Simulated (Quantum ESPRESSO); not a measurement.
Crystal: CuF3.

```
Cu F
1.0
     3.76477    0.00000    0.00000
     0.00000    3.76477    0.00000
     0.00000    0.00000    3.76477
Cu F
1 3
Cartesian
  0.0000 0.0000 0.0000
  1.8824 0.0000 0.0000
  0.0000 0.0000 1.8824
  0.0000 1.8824 0.0000
```

The cell comes from a database or a generator and needn't be the stable form of this composition.

```yaml
Program: Quantum ESPRESSO 7.5
Task: phonons
Functional: LDA
Potentials_or_basis: GBRV 1.5 LDA
Cutoff: 762 eV
Density_cutoff: 6095 eV
k_mesh: 6 × 6 × 6, shifted
Occupations: fermi-dirac, width 0.05 eV
Spin: no spin polarisation
Form_of_the_LDA_correlation: PZ81
Mixing_beta: 0.5
Most_SCF_iterations: 120
SCF_threshold: 8e-10 Ry
```

The cell and the atoms were relaxed first, to 12.49 Å³/atom (a = 3.683 Å, b = 3.683 Å, c = 3.683 Å, α = 90.00°, β = 90.00°, γ = 90.00°), and the response was taken there.

Problem. Where do the zone-centre optical modes lie?

Solution. T2u at 137 cm⁻¹ (silent); T1u at 192 cm⁻¹ (IR); T1u at 627 cm⁻¹ (IR).

Optical modes at Γ, degenerate ones joined:
```
cm⁻¹  components  symmetry  active in
 137           3       T2u     silent
 192           3       T1u         IR
 627           3       T1u         IR
```

Caveat: the mesh is thin for the phonons of a metal; the run has no spin polarisation.

Cost: the LDA phonon run behind this took 4.1 min of wall time on 4 MPI ranks of Arm Neoverse V1. The host was shared with other jobs, which can slow a run.
